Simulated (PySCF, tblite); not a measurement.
# C₂H₅Cl₂FGa₂: geometry, infrared bands and NMR shifts

Wanted: the infrared bands and NMR shifts of C₂H₅Cl₂FGa₂ (`C=[CH][Ga-]1([F])[Cl+][GaH2-][Cl+]1`), by calculation.

Computed with tblite 0.8.0 and PySCF 2.14.0, with density-fitted response routines of our own, on a single molecule in the gas phase. Atoms are numbered from 0 throughout.

### 1 Starting geometry

12 atoms, charge 0, multiplicity 1; geometry from: force field or distance geometry start.

Bonds of the start (Å): C0–C1 1.33, C1–Ga2 1.94, Ga2–F3 1.79, Ga2–Cl4 2.21, Cl4–Ga5 2.22, Ga5–Cl6 2.21, Cl6–Ga2 2.21, C0–H7 1.10, C0–H8 1.09, C1–H9 1.09, Ga5–H10 1.58, Ga5–H11 1.61.

### 2 Optimising the geometry with GFN2-xTB

What the job is given:

```
{"job": {"kind": "relax", "xc": "GFN2-xTB", "basis": "xTB"}, "charge": 0, "multiplicity": 1}
C     -2.367600     0.171600     1.024300
C     -1.967200     0.413100    -0.224000
Ga    -0.097600     0.257300    -0.723200
F      0.269300     0.169800    -2.472100
Cl     1.313900     1.626900     0.295500
Ga     2.729500    -0.064100     0.032100
Cl     0.952500    -1.326600     0.399400
H     -3.446700     0.293400     1.206200
H     -1.705900    -0.117800     1.837700
H     -2.714000     0.694200    -0.961400
H      3.902100    -0.150300     1.082300
H      3.133000    -0.203400    -1.523000
```

Run with:

```console
> OMP_NUM_THREADS=1 python probes_run.py task.json out
```

One launch serves the whole session: the jobs run in the order shown.

The program printed:

```text
step      E/eV     max force
  0    -631.95084    1.274
  1    -632.04292    1.001
  2    -632.15253    0.871
  3    -632.17382    0.631
  4    -632.19351    0.376
  5    -632.21848    0.355
  6    -632.22984    0.370
  7    -632.23990    0.257
  8    -632.24560    0.236
  9    -632.25220    0.232
 10    -632.26113    0.354
 11    -632.27231    0.369
 12    -632.28327    0.293
 13    -632.29230    0.299
 14    -632.30031    0.332
 15    -632.31040    0.395
 16    -632.32088    0.470
 17    -632.33018    0.411
 18    -632.33993    0.285
 19    -632.35073    0.354
 20    -632.36242    0.373
 21    -632.37755    0.461
 22    -632.39611    0.413
 23    -632.41383    0.496
 24    -632.42778    0.406
 25    -632.43678    0.263
 26    -632.44169    0.180
 27    -632.44465    0.163
 28    -632.44650    0.163
 29    -632.44804    0.123
 30    -632.45037    0.179
 31    -632.45546    0.248
 32    -632.46350    0.313
 33    -632.46888    0.267
 34    -632.47294    0.166
 35    -632.47538    0.174
 36    -632.47743    0.136
 37    -632.47914    0.119
 38    -632.48035    0.112
 39    -632.48126    0.109
 40    -632.48220    0.124
 41    -632.48352    0.114
 42    -632.48530    0.148
 43    -632.48727    0.155
 44    -632.48900    0.111
 45    -632.49053    0.102
 46    -632.49216    0.126
 47    -632.49415    0.154
 48    -632.49704    0.220
 49    -632.50149    0.244
 50    -632.50771    0.279
 51    -632.51456    0.235
 52    -632.52128    0.199
 53    -632.52637    0.219
 54    -632.53182    0.214
 55    -632.53777    0.211
 56    -632.54906    0.219
 57    -632.56181    0.293
 58    -632.55516    0.573
 59    -632.57185    0.194
 60    -632.57477    0.132
 61    -632.57876    0.107
 62    -632.58027    0.115
 63    -632.58155    0.091
 64    -632.58279    0.072
 65    -632.58411    0.073
 66    -632.58552    0.079
 67    -632.58662    0.080
 68    -632.58758    0.100
 69    -632.58851    0.085
 70    -632.58982    0.108
 71    -632.59144    0.103
 72    -632.59366    0.140
 73    -632.59556    0.100
 74    -632.59662    0.070
 75    -632.59707    0.049
 76    -632.59736    0.048
 77    -632.59765    0.038
 78    -632.59790    0.041
 79    -632.59811    0.042
 80    -632.59827    0.036
 81    -632.59841    0.036
 82    -632.59858    0.031
 83    -632.59882    0.049
 84    -632.59912    0.059
 85    -632.59940    0.051
 86    -632.59963    0.039
 87    -632.59987    0.045
 88    -632.60015    0.052
 89    -632.60049    0.058
 90    -632.60081    0.051
 91    -632.60107    0.046
 92    -632.60136    0.057
 93    -632.60182    0.072
 94    -632.60255    0.081
 95    -632.60332    0.054
 96    -632.60377    0.054
 97    -632.60395    0.040
 98    -632.60407    0.030
 99    -632.60416    0.022
100    -632.60431    0.025
101    -632.60438    0.031
102    -632.60444    0.026
103    -632.60451    0.026
104    -632.60461    0.031
105    -632.60470    0.024
106    -632.60475    0.021
107    -632.60478    0.015
108    -632.60481    0.013
109    -632.60484    0.017
110    -632.60488    0.015
111    -632.60491    0.017
112    -632.60494    0.021
113    -632.60498    0.026
114    -632.60503    0.028
115    -632.60509    0.020
116    -632.60515    0.017
117    -632.60519    0.014
118    -632.60523    0.013
119    -632.60525    0.012
120    -632.60526    0.011
121    -632.60527    0.011
122    -632.60529    0.013
123    -632.60532    0.015
124    -632.60535    0.013
125    -632.60539    0.011
126    -632.60543    0.012
127    -632.60547    0.015
128    -632.60549    0.010
```

Along the way: (not every step is listed)

| step | energy from step 0 (eV) | largest force (eV/Å) |
| --- | --- | --- |
| 0 | 0.0000 | 1.2743 |
| 1 | -0.0921 | 1.0012 |
| 2 | -0.2017 | 0.8709 |
| 3 | -0.2230 | 0.6314 |
| 4 | -0.2427 | 0.3755 |
| 5 | -0.2676 | 0.3549 |
| 6 | -0.2790 | 0.3697 |
| 7 | -0.2891 | 0.2569 |
| 8 | -0.2948 | 0.2365 |
| 19 | -0.3999 | 0.3542 |
| 30 | -0.4995 | 0.1790 |
| 41 | -0.5327 | 0.1137 |
| 52 | -0.5704 | 0.1986 |
| 63 | -0.6307 | 0.0905 |
| 74 | -0.6458 | 0.0696 |
| 85 | -0.6486 | 0.0507 |
| 96 | -0.6529 | 0.0545 |
| 107 | -0.6539 | 0.0146 |
| 118 | -0.6544 | 0.0130 |
| 123 | -0.6545 | 0.0151 |
| 124 | -0.6545 | 0.0128 |
| 125 | -0.6546 | 0.0114 |
| 126 | -0.6546 | 0.0124 |
| 127 | -0.6546 | 0.0149 |
| 128 | -0.6547 | 0.0100 |

Close pairs (by a distance rule), those that changed most:

| bond | before (Å) | after (Å) | change (Å) |
| --- | --- | --- | --- |
| Ga2–Cl6 | 2.207 | 2.336 | +0.128 |
| Ga2–Cl4 | 2.215 | 2.336 | +0.121 |
| C1–Ga2 | 1.941 | 2.014 | +0.073 |
| Ga5–H11 | 1.613 | 1.547 | -0.065 |
| Ga5–Cl6 | 2.211 | 2.257 | +0.046 |
| Cl4–Ga5 | 2.221 | 2.256 | +0.035 |
| Ga2–F3 | 1.789 | 1.755 | -0.034 |
| Ga5–H10 | 1.576 | 1.555 | -0.022 |

The end geometry stands in the next job.

### 3 Vibrational analysis with GFN2-xTB

What the job is given:

```
{"job": {"kind": "ir", "xc": "GFN2-xTB", "basis": "xTB"}, "charge": 0, "multiplicity": 1}
C     -1.692243     0.264955     1.161343
C     -1.916467     0.357723    -0.140211
Ga    -0.354951     0.254952    -1.408726
F     -0.451753     0.343705    -3.159030
Cl     1.358441     1.650535    -0.652632
Ga     2.352193    -0.113584     0.342535
Cl     1.018892    -1.532542    -0.798414
H     -2.489412     0.310295     1.889727
H     -0.689599     0.137695     1.561845
H     -2.921855     0.484707    -0.524927
H      1.974717    -0.143976     1.850402
H      3.813236    -0.250431    -0.147939
```

The program printed:

```text
mode    cm-1     km/mol
  1      59.1      0.56
  2      59.8      0.20
  3      85.9      4.86
  4      87.6      6.02
  5      94.4      0.59
  6     109.3      0.85
  7     130.3     17.19
  8     178.5      0.20
  9     233.1     76.80
 10     252.3     45.95
 11     276.1      0.26
 12     280.1     18.59
 13     380.8      0.25
 14     418.0     64.29
 15     450.6     83.78
 16     452.2     30.10
 17     510.4     36.63
 18     526.9    391.92
 19     686.9    354.52
 20     915.3     10.34
 21     967.8      7.14
 22    1009.5     26.78
 23    1195.2     28.79
 24    1379.5      9.36
 25    1627.4      5.42
 26    1679.3    246.43
 27    1720.6    298.05
 28    2978.9     22.60
 29    3006.9     14.64
 30    3068.6     17.10
```

The strongest bands and the atoms that carry them (share of the mass-weighted mode):

| cm⁻¹ | km/mol | atoms |
| --- | --- | --- |
| 233 | 76.8 | Cl4 35 %, Cl6 35 %, Ga2 19 % |
| 252 | 46.0 | Cl6 33 %, Cl4 32 %, Ga5 27 % |
| 418 | 64.3 | H11 49 %, H10 45 % |
| 451 | 83.8 | F3 62 %, Ga2 17 %, C1 16 % |
| 527 | 391.9 | H10 50 %, H11 44 % |
| 687 | 354.5 | H10 52 %, H11 47 % |
| 1679 | 246.4 | H10 98 % |
| 1721 | 298.1 | H11 98 % |

### 4 Nuclear shieldings: PBE0/pcSseg-1

The job, as its differences from that of step 3:

```diff
@@ -1,2 +1,2 @@
-{"job": {"kind": "ir", "xc": "GFN2-xTB", "basis": "xTB"}, "charge": 0, "multiplicity": 1}
+{"job": {"kind": "nmr", "xc": "PBE0", "basis": "pcSseg-1"}, "charge": 0, "multiplicity": 1}
 C     -1.692243     0.264955     1.161343
```

With the program's defaults for keys left out, this is: GIAO PBE0/pcSseg-1 NMR shielding, non-relativistic, gas phase.

The program printed:

```text
coarse grid: 55488 points
cycle   1  E = -4947.6255040146  dE = -5.102e-01  |g| = 1.524e+00  |ddm| = 3.534e+00
cycle   2  E = -4947.2895755771  dE =  3.359e-01  |g| = 2.150e+00  |ddm| = 2.065e+00
cycle   3  E = -4947.8318706222  dE = -5.423e-01  |g| = 3.452e-01  |ddm| = 1.447e+00
cycle   4  E = -4947.8490473124  dE = -1.718e-02  |g| = 9.544e-02  |ddm| = 2.443e-01
cycle   5  E = -4947.8500933053  dE = -1.046e-03  |g| = 1.347e-02  |ddm| = 5.686e-02
cycle   6  E = -4947.8501223860  dE = -2.908e-05  |g| = 7.683e-03  |ddm| = 1.668e-02
cycle   7  E = -4947.8501364174  dE = -1.403e-05  |g| = 1.763e-03  |ddm| = 6.325e-03
cycle   8  E = -4947.8501371364  dE = -7.189e-07  |g| = 2.722e-04  |ddm| = 1.638e-03
final grid: 110952 points
cycle   9  E = -4947.8501166576  dE = -6.146e-08  |g| = 4.391e-04  |ddm| = 2.060e-03
cycle  10  E = -4947.8501166044  dE =  5.314e-08  |g| = 7.044e-04  |ddm| = 7.212e-04
cycle  11  E = -4947.8501166876  dE = -8.315e-08  |g| = 6.414e-05  |ddm| = 4.471e-04
cycle  12  E = -4947.8501166882  dE = -5.966e-10  |g| = 8.184e-06  |ddm| = 4.322e-05
converged SCF energy = -4947.8501166882

GIAO shielding tensors (ppm)
atom      isotropic    diamagn.    paramagn.     s11        s22        s33       span
  0 C       38.171     255.540    -217.369    -90.915     41.139    164.290    255.204
  1 C       39.147     261.396    -222.250    -66.631     27.533    156.538    223.169
  2 Ga    1574.449    2638.027   -1063.578   1377.309   1508.218   1837.821    460.512
  3 F      332.899     474.978    -142.080    257.683    342.880    398.134    140.452
  4 Cl     880.011    1150.297    -270.286    695.291    879.998   1064.745    369.455
  5 Ga    1439.992    2637.243   -1197.251   1287.752   1342.452   1689.773    402.020
  6 Cl     880.038    1150.581    -270.543    695.052    880.181   1064.880    369.828
  7 H       24.645      28.586      -3.940     22.297     23.759     27.880      5.583
  8 H       24.838      33.167      -8.329     21.933     22.197     30.384      8.451
  9 H       24.929      29.592      -4.663     23.462     23.651     27.675      4.213
 10 H       26.225      28.151      -1.925     19.739     21.252     37.685     17.946
 11 H       26.441      27.342      -0.901     20.199     20.291     38.832     18.633
```

It took 46 s on 1 thread of Arm Neoverse V1, shared host; peak memory 0.94 GiB.

The references, computed at this level on geometries of the same kind, shield at (ppm): 1H TMS 31.72, 13C TMS 186.9, 19F CFCl3 170.9, 35Cl HCl 950. Their shielding less the atom's gives the shift. The references are single molecules in the gas phase, so shifts against H2O, NH3, PH3, H3PO4 or CFCl3 are not on the usual liquid scales and can be off by tens of ppm. Atoms listed in one row are averaged.

| atoms | environment | σ (ppm) | δ (ppm) |
| --- | --- | --- | --- |
| C0 | terminal =CH2 carbon | 38.2 | 148.8 |
| C1 | alkene CH | 39.1 | 147.8 |
| H7 | hydrogen on a terminal =CH2 carbon | 24.65 | 7.07 |
| H8 | hydrogen on a terminal =CH2 carbon | 24.84 | 6.88 |
| H9 | hydrogen on an alkene CH | 24.93 | 6.79 |
| H10 | hydrogen on a Ga bonded to 2 Cl, in a 4-membered ring | 26.23 | 5.49 |
| H11 | hydrogen on a Ga bonded to 2 Cl, in a 4-membered ring | 26.44 | 5.28 |
| Ga5 | Ga bonded to 2 Cl, 2 H, in a 4-membered ring | 1440 | – |
| Ga2 | Ga bonded to C, 2 Cl, F, in a 4-membered ring | 1574 | – |
| F3 | fluorine bonded to Ga | 332.9 | -162.0 |
| Cl4, Cl6 | chlorine bonded to 2 Ga, in a 4-membered ring | 880 | 70 |

The run also stored atomic charges by several schemes (e):

| atoms | Mulliken | IAO | Hirshfeld | ESP fit |
| --- | --- | --- | --- | --- |
| C0 | -0.14 | -0.25 | -0.08 | -0.41 |
| C1 | -0.55 | -0.41 | -0.16 | -0.31 |
| Ga2 | 1.16 | 0.93 | 0.48 | 0.80 |
| F3 | -0.49 | -0.52 | -0.31 | -0.41 |
| Cl4, Cl6 | -0.36 | -0.20 | -0.07 | -0.20 |
| Ga5 | 0.52 | 0.45 | 0.31 | 0.56 |

Mayer bond orders: C0–C1 1.96, C1–Ga2 0.84, Ga2–F3 0.87, Ga2–Cl4 0.47, Cl4–Ga5 0.50, Ga5–Cl6 0.50, Cl6–Ga2 0.47.

### 5 Outcome

| quantity | value |
| --- | --- |
| strongest single infrared mode (GFN2-xTB) | 527 cm⁻¹, 392 km/mol |
| zero-point energy (GFN2-xTB) | 35.5 kcal/mol |
| 13C shifts against TMS (PBE0/pcSseg-1) | 148.8, 147.8 ppm |
| 1H shifts against TMS (PBE0/pcSseg-1) | 7.07, 6.88, 6.79, 5.49, 5.28 ppm |
| 19F shifts against CFCl3 (PBE0/pcSseg-1) | -162.0 ppm |
| 35Cl shifts against HCl (PBE0/pcSseg-1, means over atoms taken as alike) | 70 ppm |
| shieldings of Ga (PBE0/pcSseg-1) | Ga5 1440.0, Ga2 1574.4 ppm |

**Reading.** Over 128 steps the energy fell by 0.655 eV; of the close pairs, Ga2–Cl6 changed most, 2.207 to 2.336 Å. All 30 modes are real, so the xTB geometry is a minimum. The strongest single mode, at 527 cm⁻¹, moves mainly H10 and H11. GFN2-xTB is a fitted tight-binding method: band positions and strengths are rough. Its intensities can rank the bands wrongly. The most deshielded carbon is C0 (terminal =CH2 carbon), at 148.8 ppm: as expected for a trigonal carbon in a double bond. At PBE0/pcSseg-1: The widest tensor belongs to Ga2: span 461 ppm, with a paramagnetic part of -1064 ppm. Spin-orbit coupling is left out, which matters for shieldings and couplings at and beside the heavy atoms.
